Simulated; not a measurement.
# Tl: a trial structure relaxed, part 2 of 2

Aim: relax Tl from this start, iodine type (Cmce, No. 64), and see where it ends.

DFT r2SCAN, scalar-relativistic, plane waves, PAW. The steps go on from the part before.

## Step 4: Full relaxation

File input.yaml:

```yaml
crystal:
  lattice:
    - [-1.6566006466, 1.6566006466, 2.7182710779]
    - [1.6566006466, -1.6566006466, 2.7182710779]
    - [1.6566006466, 1.6566006466, -2.7182710779]
  atoms:
    - { symbol: Tl, position: [0.0, 0.0, 0.0] }
basis:
  ecutwfc: 500
kpoints:
  mp_grid: { grid: [24, 24, 24] }
hamiltonian:
  xc: r2scan
scf:
  occupations: { method: gaussian, width: 0.1 }
output:
  forces: true
  stress: true
  eigenvalues: true
relax:
  adjacent_minimum: "off"
  f_tol: 0.01
  max_steps: 80
  cell: { stress_tol: 0.05 }
```

The program printed:

```text
Warning: RAYON_NUM_THREADS=1 ignored (pool sized by the plan → 1); use --threads N
Engine: dft, x86_64-unknown-linux-gnu
Pseudopotentials: kind: paw
Pseudopotential: Tl, paw, valence charge 13, recommended cutoff 500 eV (meta_gga), Tl.paw
Functional definition: r2SCAN
  parameter k0 = 0.174
  parameter k1 = 0.065
  parameter a1 = 4.9479
  exchange = r2scan_x(k0 = k0, k1 = k1, a1 = a1)
  correlation = r2scan_c
Crystal: 1 atoms, lattice volume = 29.839 Å³
Basis set: ecut = 500 eV, 765 PW (Γ), exchange–correlation on 108×108×108 points (64 copies of the dense FFT grid, shifted against one another)
Bands: 11, of which v1, the nominal top of the filled ones, is band 7 counted from 1 (6 counted from 0)
Symmetry: 16 space group operations
Space group: I4/mmm (ITA 139), of the structure as read, at distance tolerance 3.1e-5 Å
k-points: 1063 of 13824
Non-local potential: Tl, projectors of the file, l = 0: 2, l = 1: 2, l = 2: 2, l = 3: 1
PAW form: soft (Blöchl's): semilocal exchange-correlation on the pseudo side does not see the compensation charge
PAW frozen core: Tl, regenerated for the run's functional (the file was generated under x = pbe(κ = 0.804, μ = 0.2195149727645171), c = pbe(β = 0.06672455060314922))
PAW one-centre angular grid: Tl, 590 points (default); XC on 160 Gauss nodes
Initial density: superposition of atomic densities (neutral atoms: chi_scale 0, normalization atom), corrected by the library's trained network
Initial wavefunctions: pseudopotential atomic-orbital guess
Functional: x = r2scan, c = r2scan; τ floored in thin density (d = 2e-4 eV/Å³)
SCF iter   1: F=—  HF=-11458.571460 eV  |F-HF|=—  |Δ(HF+E_count)|=         —  Δρ=7.78e-3  dr2=1.52e-2  dr2_τ=5.92e-3  ethr=1.77e-3  ⟨swp⟩=5.5  Hψ=76881  notcnv=0
preconditioner: auto → Kerker (q_TF=auto, 2.375 Å⁻¹)  [metal: Δε(μ)=0.006 eV  Ē_g=18.311 eV  σ=0.100 eV  W_gap=0.04  n_scr=10 (ndim 8)  ℏωp=24.5 eV  f_vac=0.000  D(μ)=0.57/eV (n_scr^D=0)]
SCF iter   2: F=—  HF=-11458.567853 eV  |F-HF|=—  |Δ(HF+E_count)|=   3.61e-3  Δρ=3.40e-3  dr2=3.17e-3  dr2_τ=2.16e-4  ethr=1.17e-4  ⟨swp⟩=2.8  Hψ=28252  notcnv=0  defer=46
SCF iter   3: F=—  HF=-11458.567002 eV  |F-HF|=—  |Δ(HF+E_count)|=   8.51e-4  Δρ=4.88e-4  dr2=9.61e-5  dr2_τ=3.45e-6  ethr=2.43e-5  ⟨swp⟩=2.0  Hψ=17362  notcnv=0  defer=46
SCF iter   4: F=—  HF=-11458.567096 eV  |F-HF|=—  |Δ(HF+E_count)|=   9.40e-5  Δρ=2.04e-4  dr2=1.64e-5  dr2_τ=1.49e-7  ethr=7.39e-7  ⟨swp⟩=2.8  Hψ=18288  notcnv=0  defer=46
SCF iter   5: F=—  HF=-11458.567110 eV  |F-HF|=—  |Δ(HF+E_count)|=   1.42e-5  Δρ=4.36e-5  dr2=7.27e-7  dr2_τ=4.70e-8  ethr=1.26e-7  ⟨swp⟩=2.9  Hψ=18153  notcnv=0  defer=46
SCF iter   6: F=-11458.567111 eV  HF=-11458.567111 eV  |F-HF|=6.41e-8  |Δ(HF+E_count)|=   9.48e-7  Δρ=1.24e-5  dr2=3.93e-8  dr2_τ=1.36e-9  ethr=7.69e-10  ⟨swp⟩=6.9  Hψ=58041  notcnv=0
SCF 1 converged in 6 iterations: F = -11458.567111 eV  dr2 = 3.93e-8
relax step   1: F+E_penalty+E_count = -11458.56711113 eV  Δ(F+E_penalty+E_count) = +0.000e0 eV  max|allowed force component| = 0.000e0 eV/Å  Δτ_max = 0.0000 Å  P = +0.118 GPa  Ω = 29.839 Å³  (6 SCF iters, dr2 threshold 1.00e-7 eV, accepted)
Crystal: 1 atoms, lattice volume = 29.926 Å³
Initial density: handed on by an earlier stage of this run
Initial wavefunctions: those handed on with the density
iter 1 solved again at ethr=2.57e-7 eV; its pass at ethr=3.10e-3 eV (dr2=3.34e-5 eV) is discarded
SCF iter   1: F=—  HF=-11458.566791 eV  |F-HF|=—  |Δ(HF+E_count)|=         —  Δρ=2.24e-4  dr2=2.10e-5  dr2_τ=2.73e-4  ethr=2.57e-7  ⟨swp⟩=3.1  Hψ=102379  notcnv=0
preconditioner: auto → Kerker (q_TF=auto, 2.374 Å⁻¹)  [metal: Δε(μ)=0.006 eV  Ē_g=18.145 eV  σ=0.100 eV  W_gap=0.03  n_scr=10 (ndim 8)  ℏωp=24.5 eV  f_vac=0.000  D(μ)=0.57/eV (n_scr^D=0)]
SCF iter   2: F=—  HF=-11458.567506 eV  |F-HF|=—  |Δ(HF+E_count)|=   7.15e-4  Δρ=6.89e-5  dr2=7.05e-7  dr2_τ=1.12e-7  ethr=1.61e-7  ⟨swp⟩=2.0  Hψ=18555  notcnv=0
SCF iter   3: F=—  HF=-11458.567507 eV  |F-HF|=—  |Δ(HF+E_count)|=   1.04e-6  Δρ=4.33e-5  dr2=3.33e-7  dr2_τ=1.83e-8  ethr=7.69e-10  ⟨swp⟩=6.4  Hψ=62587  notcnv=0
SCF iter   4: F=-11458.567508 eV  HF=-11458.567508 eV  |F-HF|=1.68e-8  |Δ(HF+E_count)|=   5.95e-7  Δρ=7.81e-6  dr2=2.01e-8  dr2_τ=4.18e-10  ethr=7.69e-10  ⟨swp⟩=3.0  Hψ=44371  notcnv=0
SCF 2 converged in 4 iterations: F = -11458.567508 eV  dr2 = 2.01e-8
relax step   2: F+E_penalty+E_count = -11458.56750794 eV  Δ(F+E_penalty+E_count) = -3.968e-4 eV  max|allowed force component| = 0.000e0 eV/Å  Δτ_max = 0.0000 Å  P = +0.009 GPa  Ω = 29.926 Å³  energy of the carried Pulay correction = -2.636e-6 eV  (4 SCF iters, dr2 threshold 1.00e-7 eV, accepted)
Crystal: 1 atoms, lattice volume = 30.101 Å³
Basis set: ecut = 500 eV, 773 PW (Γ), exchange–correlation on 108×108×108 points (64 copies of the dense FFT grid, shifted against one another)
iter 1 solved again at ethr=1.96e-5 eV; its pass at ethr=3.10e-3 eV (dr2=2.55e-3 eV) is discarded
SCF iter   1: F=—  HF=-11458.494226 eV  |F-HF|=—  |Δ(HF+E_count)|=         —  Δρ=2.56e-3  dr2=2.62e-3  dr2_τ=3.59e-2  ethr=1.96e-5  ⟨swp⟩=1.7  Hψ=109276  notcnv=0
preconditioner: auto → none  [metal: Δε(μ)=0.015 eV  Ē_g=18.100 eV  σ=0.100 eV  W_gap=0.08  n_scr=8 (ndim 8)  ℏωp=24.4 eV  f_vac=0.000  D(μ)=0.57/eV (n_scr^D=0)]
SCF iter   2: F=—  HF=-11458.569076 eV  |F-HF|=—  |Δ(HF+E_count)|=   7.49e-2  Δρ=9.02e-4  dr2=1.60e-4  dr2_τ=2.21e-5  ethr=1.96e-5  ⟨swp⟩=2.0  Hψ=23286  notcnv=0
SCF iter   3: F=—  HF=-11458.569159 eV  |F-HF|=—  |Δ(HF+E_count)|=   8.32e-5  Δρ=4.85e-4  dr2=3.94e-5  dr2_τ=1.86e-6  ethr=1.23e-6  ⟨swp⟩=2.9  Hψ=18433  notcnv=0
SCF iter   4: F=—  HF=-11458.569195 eV  |F-HF|=—  |Δ(HF+E_count)|=   3.58e-5  Δρ=1.44e-4  dr2=3.59e-6  dr2_τ=5.61e-7  ethr=3.03e-7  ⟨swp⟩=2.6  Hψ=16144  notcnv=0
SCF iter   5: F=—  HF=-11458.569199 eV  |F-HF|=—  |Δ(HF+E_count)|=   3.40e-6  Δρ=1.79e-5  dr2=1.14e-7  dr2_τ=1.49e-9  ethr=2.76e-8  ⟨swp⟩=2.1  Hψ=18274  notcnv=0
SCF iter   6: F=-11458.569199 eV  HF=-11458.569199 eV  |F-HF|=1.14e-8  |Δ(HF+E_count)|=   5.53e-8  Δρ=8.06e-6  dr2=2.46e-8  dr2_τ=1.90e-10  ethr=7.69e-10  ⟨swp⟩=5.0  Hψ=56028  notcnv=0
SCF 3 converged in 6 iterations: F = -11458.569199 eV  dr2 = 2.46e-8
relax step   3: F+E_penalty+E_count = -11458.56919858 eV  Δ(F+E_penalty+E_count) = -1.691e-3 eV  max|allowed force component| = 0.000e0 eV/Å  Δτ_max = 0.0000 Å  P = -0.325 GPa  Ω = 30.101 Å³  energy of the carried Pulay correction = -7.404e-6 eV  (6 SCF iters, dr2 threshold 1.00e-7 eV, accepted)
Crystal: 1 atoms, lattice volume = 29.919 Å³
iter 1 solved again at ethr=2.65e-7 eV; its pass at ethr=3.10e-3 eV (dr2=3.44e-5 eV) is discarded
SCF iter   1: F=—  HF=-11458.568293 eV  |F-HF|=—  |Δ(HF+E_count)|=         —  Δρ=2.06e-4  dr2=1.62e-5  dr2_τ=4.07e-4  ethr=2.65e-7  ⟨swp⟩=3.1  Hψ=101666  notcnv=0
preconditioner: auto → none  [metal: Δε(μ)=0.006 eV  Ē_g=18.133 eV  σ=0.100 eV  W_gap=0.03  n_scr=8 (ndim 8)  ℏωp=24.5 eV  f_vac=0.000  D(μ)=0.54/eV (n_scr^D=0)]
SCF iter   2: F=—  HF=-11458.569489 eV  |F-HF|=—  |Δ(HF+E_count)|=   1.20e-3  Δρ=1.09e-4  dr2=2.19e-6  dr2_τ=3.44e-7  ethr=1.24e-7  ⟨swp⟩=2.0  Hψ=18598  notcnv=0
SCF iter   3: F=—  HF=-11458.569489 eV  |F-HF|=—  |Δ(HF+E_count)|=   2.72e-7  Δρ=5.77e-5  dr2=5.54e-7  dr2_τ=1.63e-8  ethr=1.69e-8  ⟨swp⟩=2.0  Hψ=18264  notcnv=0
SCF iter   4: F=-11458.569489 eV  HF=-11458.569489 eV  |F-HF|=6.98e-10  |Δ(HF+E_count)|=   2.93e-7  Δρ=1.07e-5  dr2=2.13e-8  dr2_τ=6.88e-9  ethr=7.69e-10  ⟨swp⟩=3.0  Hψ=45743  notcnv=0
SCF 4 converged in 4 iterations: F = -11458.569489 eV  dr2 = 2.13e-8
relax step   4: F+E_penalty+E_count = -11458.56948919 eV  Δ(F+E_penalty+E_count) = -2.906e-4 eV  max|allowed force component| = 0.000e0 eV/Å  Δτ_max = 0.0000 Å  P = -0.127 GPa  Ω = 29.919 Å³  energy of the carried Pulay correction = -1.811e-6 eV  (4 SCF iters, dr2 threshold 1.00e-7 eV, accepted)
Crystal: 1 atoms, lattice volume = 29.785 Å³
iter 1 solved again at ethr=3.96e-7 eV; its pass at ethr=3.10e-3 eV (dr2=5.14e-5 eV) is discarded
SCF iter   1: F=—  HF=-11458.567642 eV  |F-HF|=—  |Δ(HF+E_count)|=         —  Δρ=3.51e-4  dr2=4.83e-5  dr2_τ=7.57e-4  ethr=3.96e-7  ⟨swp⟩=2.7  Hψ=103871  notcnv=0
preconditioner: auto → none  [metal: Δε(μ)=0.004 eV  Ē_g=18.159 eV  σ=0.100 eV  W_gap=0.02  n_scr=8 (ndim 8)  ℏωp=24.5 eV  f_vac=0.000  D(μ)=0.54/eV (n_scr^D=0)]
SCF iter   2: F=—  HF=-11458.569578 eV  |F-HF|=—  |Δ(HF+E_count)|=   1.94e-3  Δρ=1.33e-4  dr2=3.28e-6  dr2_τ=2.07e-7  ethr=3.71e-7  ⟨swp⟩=2.0  Hψ=18558  notcnv=0
SCF iter   3: F=—  HF=-11458.569580 eV  |F-HF|=—  |Δ(HF+E_count)|=   1.98e-6  Δρ=7.85e-5  dr2=1.09e-6  dr2_τ=3.82e-8  ethr=2.52e-8  ⟨swp⟩=2.2  Hψ=15732  notcnv=0
SCF iter   4: F=-11458.569581 eV  HF=-11458.569581 eV  |F-HF|=1.69e-8  |Δ(HF+E_count)|=   9.34e-7  Δρ=1.47e-5  dr2=4.91e-8  dr2_τ=1.39e-8  ethr=3.82e-10  ⟨swp⟩=3.6  Hψ=57054  notcnv=0
the search or the solves at the SCF's close seem to have found levels that the self-consistency loop had missed (the run counts 1). By its estimate they hold under 1e-12 electrons; where the run keeps them, the occupations were computed again with them
SCF 5 converged in 4 iterations: F = -11458.569581 eV  dr2 = 4.91e-8
relax step   5: F+E_penalty+E_count = -11458.56958137 eV  Δ(F+E_penalty+E_count) = -9.218e-5 eV  max|allowed force component| = 0.000e0 eV/Å  Δτ_max = 0.0000 Å  P = +0.034 GPa  Ω = 29.785 Å³  energy of the carried Pulay correction = +2.240e-6 eV  (4 SCF iters, dr2 threshold 4.97e-8 eV, accepted)
Crystal: 1 atoms, lattice volume = 29.787 Å³
iter 1 solved again at ethr=1.99e-7 eV; its pass at ethr=3.10e-3 eV (dr2=2.59e-5 eV) is discarded
SCF iter   1: F=—  HF=-11458.569123 eV  |F-HF|=—  |Δ(HF+E_count)|=         —  Δρ=1.93e-4  dr2=1.53e-5  dr2_τ=1.94e-4  ethr=1.99e-7  ⟨swp⟩=3.2  Hψ=102420  notcnv=0
preconditioner: auto → none  [metal: Δε(μ)=0.009 eV  Ē_g=18.155 eV  σ=0.100 eV  W_gap=0.05  n_scr=8 (ndim 8)  ℏωp=24.5 eV  f_vac=0.000  D(μ)=0.54/eV (n_scr^D=0)]
SCF iter   2: F=—  HF=-11458.569595 eV  |F-HF|=—  |Δ(HF+E_count)|=   4.72e-4  Δρ=6.91e-5  dr2=8.72e-7  dr2_τ=2.77e-8  ethr=1.17e-7  ⟨swp⟩=2.0  Hψ=18614  notcnv=0
SCF iter   3: F=—  HF=-11458.569595 eV  |F-HF|=—  |Δ(HF+E_count)|=   4.60e-7  Δρ=4.28e-5  dr2=3.18e-7  dr2_τ=1.15e-8  ethr=6.71e-9  ⟨swp⟩=2.0  Hψ=13348  notcnv=0
SCF iter   4: F=—  HF=-11458.569595 eV  |F-HF|=—  |Δ(HF+E_count)|=   3.25e-7  Δρ=4.40e-6  dr2=7.60e-9  dr2_τ=3.46e-10  ethr=2.45e-9  ⟨swp⟩=2.1  Hψ=17608  notcnv=0
SCF iter   5: F=-11458.569595 eV  HF=-11458.569595 eV  |F-HF|=1.26e-9  |Δ(HF+E_count)|=   3.01e-9  Δρ=2.80e-6  dr2=3.02e-9  dr2_τ=6.46e-11  ethr=5.32e-11  ⟨swp⟩=4.0  Hψ=36886  notcnv=0
the search or the solves at the SCF's close seem to have found levels that the self-consistency loop had missed (the run counts 1). By its estimate they hold under 1e-12 electrons; where the run keeps them, the occupations were computed again with them
SCF 6 converged in 5 iterations: F = -11458.569595 eV  dr2 = 3.02e-9
relax step   6: F+E_penalty+E_count = -11458.56959492 eV  Δ(F+E_penalty+E_count) = -1.355e-5 eV  max|allowed force component| = 0.000e0 eV/Å  Δτ_max = 0.0000 Å  P = +0.041 GPa  Ω = 29.787 Å³  energy of the carried Pulay correction = +2.128e-6 eV  (5 SCF iters, dr2 threshold 6.91e-9 eV, accepted)
Initial wavefunctions: pseudopotential atomic-orbital guess (no wavefunctions were taken with the density)
iter 1 solved again at ethr=1.06e-7 eV; its pass at ethr=3.10e-3 eV (dr2=1.38e-5 eV) is discarded
SCF iter   1: F=—  HF=-11458.569611 eV  |F-HF|=—  |Δ(HF+E_count)|=         —  Δρ=2.78e-5  dr2=1.46e-8  dr2_τ=1.29e-7  ethr=1.06e-7  ⟨swp⟩=3.3  Hψ=111383  notcnv=0
preconditioner: auto → none  [metal: Δε(μ)=0.008 eV  Ē_g=18.155 eV  σ=0.100 eV  W_gap=0.05  n_scr=8 (ndim 8)  ℏωp=24.5 eV  f_vac=0.000  D(μ)=0.54/eV (n_scr^D=0)]
SCF iter   2: F=—  HF=-11458.569612 eV  |F-HF|=—  |Δ(HF+E_count)|=   2.25e-7  Δρ=1.38e-5  dr2=3.47e-9  dr2_τ=1.62e-8  ethr=1.12e-10  ⟨swp⟩=2.0  Hψ=18465  notcnv=0
SCF iter   3: F=—  HF=-11458.569612 eV  |F-HF|=—  |Δ(HF+E_count)|=   6.71e-7  Δρ=5.26e-7  dr2=1.58e-11  dr2_τ=2.27e-11  ethr=2.67e-11  ⟨swp⟩=2.0  Hψ=18643  notcnv=0
SCF iter   4: F=-11458.569612 eV  HF=-11458.569612 eV  |F-HF|=5.46e-12  |Δ(HF+E_count)|=  5.89e-10  Δρ=1.09e-7  dr2=2.68e-12  dr2_τ=7.95e-13  ethr=1.00e-12  ⟨swp⟩=5.4  Hψ=48370  notcnv=0
SCF 7 converged in 4 iterations: F = -11458.569612 eV  dr2 = 2.68e-12
relax step   7: F+E_penalty+E_count = -11458.56961226 eV  Δ(F+E_penalty+E_count) = -1.734e-5 eV  max|allowed force component| = 0.000e0 eV/Å  Δτ_max = 0.0000 Å  P = +0.042 GPa  Ω = 29.787 Å³  stress off target by 4.25e-2 GPa  SCF on the basis re-selected at this cell (its energy is not comparable with the rows above)  (4 SCF iters)
basis re-selected at this cell: Δ(F+E_penalty+E_count) = -1.734e-5 eV, ΔP = +0.001 GPa vs the last step (what re-selecting the basis moved, of the pressure what is left beyond the Pulay correction that the steps carried, after the strain that the cell walked since its last selection, with what the two solves' SCF thresholds leave and, on support functions, any second-order correction that the steps lacked; it is no measure of the basis error at this ecutwfc). This SCF's stress stands 4.25e-2 GPa from its target on what of the cell is left free (relax.cell.stress_tol is 5.00e-2 GPa) and its largest allowed force component is 0.00e0 eV/Å (relax.f_tol is 1.00e-2 eV/Å): within both
SCF converged after 4 iterations
Free energy (F): -11458.569612 eV
Harris-Foulkes:  -11458.569612 eV  (|F-HF|=5.46e-12)
Internal energy: -11458.566922 eV  (E = F + TS)
E sigma→0 (E₀):  -11458.568267 eV
Entropy (-TS):   -0.002690 eV (-2.690 meV/atom)
Fermi energy:    9.768975 eV
--- Per-component energies (eV) ---
  E_band       = -5.910501
  E_kinetic    = 334.328155
  E_local      = -901.433031  (includes V_loc(G=0)·N_el)
  E_nonlocal   = 317.291279
  E_hartree    = 334.011860
  E_xc         = -218.473704
  E_vxc        = -156.537634  (∫ρ·V_xc dr)
  E_paw        = -10191.814463  (= ΣΔE_a)
  E_vpaw       = -279.644392  (= ΣTr[D̂ρ^β])
  E_aug_tail   = 0.000017  (compensation charges beyond the density's cutoff)
  E_vtau       = 12.061441  (kinetic-family band-sum trace: ∫τ·v_τ [+ j·A + Jᵃ·Aᵃ] dr)
  E_ewald      = -1133.516796
  E_core_change = 1.039761  (= ΣΔE_core)
  E_smearing   = -0.002690  (= −TS)
  E_closure    = 0.000000  (closes the sum)
  Σ components = -11458.569612   (vs F -11458.569612, Δ=0.00e0)
--- Forces (eV/Å), atoms counted from 1 ---
  atom   1  Tl     0.00000000    -0.00000000    -0.00000000
  max |Σ_I F_I| component: 8.63e-32 eV/Å
--- Stress (GPa, compression-positive) ---
        0.041123      -0.000000      -0.000000
       -0.000000       0.041123       0.000000
       -0.000000       0.000000       0.042518
  P = ⅓ Tr σ = 0.0416 GPa (0.416 kbar)
--- Band table (eV; the first three rows and the last of 1063) ---
  k-point 0: bands = ["-2.4860", "-2.3001", "-2.3001", "-2.2002", "-2.0268", "-0.3723", "20.0145", "20.0145", "20.1899", "21.3446", "24.4211"]
  k-point 1: bands = ["-2.4747", "-2.3065", "-2.2939", "-2.1966", "-2.0321", "-0.3202", "19.7027", "19.7550", "19.9271", "21.2203", "24.4858"]
  k-point 2: bands = ["-2.4415", "-2.3249", "-2.2755", "-2.1875", "-2.0474", "-0.1628", "18.9790", "19.1090", "19.2854", "20.9135", "24.6796"]
  k-point 1062: bands = ["-2.7373", "-2.5858", "-1.8814", "-1.8340", "-1.8340", "5.1061", "7.5931", "14.6774", "14.6774", "18.3665", "19.6282"]
--- Relaxed structure (6 steps of the walk, 6 accepted, 1 SCFs on fresh bases) ---
  F+E_penalty+E_count = -11458.56961226 eV   max|allowed force component| = 0.000e0 eV/Å   (the final SCF, on the basis selected at the relaxed cell)
  cell:  # Å, volume = 29.7873 Å³
    - [-1.6909773155296108, 1.6909773155296108, 2.604324870454656]
    - [1.6909773155296108, -1.6909773155296108, 2.604324870454656]
    - [1.6909773155296108, 1.6909773155296108, -2.604324870454656]
  atoms:
    - { symbol: Tl, position: [0.0, 0.0, 0.0] }
```

Wall time 9.6 min (1 thread of an x86-64 CPU, shared host); peak memory 0.95 GiB.

Step by step:

```
step  energy from step 1 (eV/cell)  largest force component (eV/Å)  pressure (GPa)  volume (Å³)
   1                        0.0000                          0.0000            0.12        29.84
   2                       -0.0004                          0.0000            0.01        29.93
   3                       -0.0021                          0.0000           -0.32        30.10
   4                       -0.0024                          0.0000           -0.13        29.92
   5                       -0.0025                          0.0000            0.03        29.79
   6                       -0.0025                          0.0000            0.04        29.79
   7                       -0.0025                          0.0000            0.04        29.79
```

Step 1 is the start. Step 7 repeats the geometry before it on a plane-wave basis chosen anew for that cell, so its energy need not be comparable with the rows above.

Lengths and angles in the start's conventional setting:

|  | before | after | change |
| --- | --- | --- | --- |
| a (Å) | 3.313 | 3.382 | +2.1 % |
| b (Å) | 3.313 | 3.382 | +2.1 % |
| c (Å) | 5.437 | 5.209 | -4.2 % |
| volume (Å³/atom) | 29.84 | 29.79 | -0.2 % |
| shortest distance (Å) | 3.313 | 3.382 | +2.1 % |
| space group (0.01 Å) | I4/mmm | I4/mmm | same |

The run keeps the 16 symmetry operations of the start, so it could not have lowered the symmetry.

## Step 5: Results

What follows sums up all 2 parts. Changes of volume or cell count from the first structure of part 1.

| quantity | value |
| --- | --- |
| cell (conventional) | a = 3.382 Å, b = 3.382 Å, c = 5.209 Å, α = 90.00°, β = 90.00°, γ = 90.00° |
| space group | I4/mmm (No. 139) |
| volume | 29.79 Å³/atom |
| gap on the mesh | none (metal) |

What this shows: The structure ended in another space group than at the start: Cmce to I4/mmm. The runs treat Tl without spin-orbit coupling.
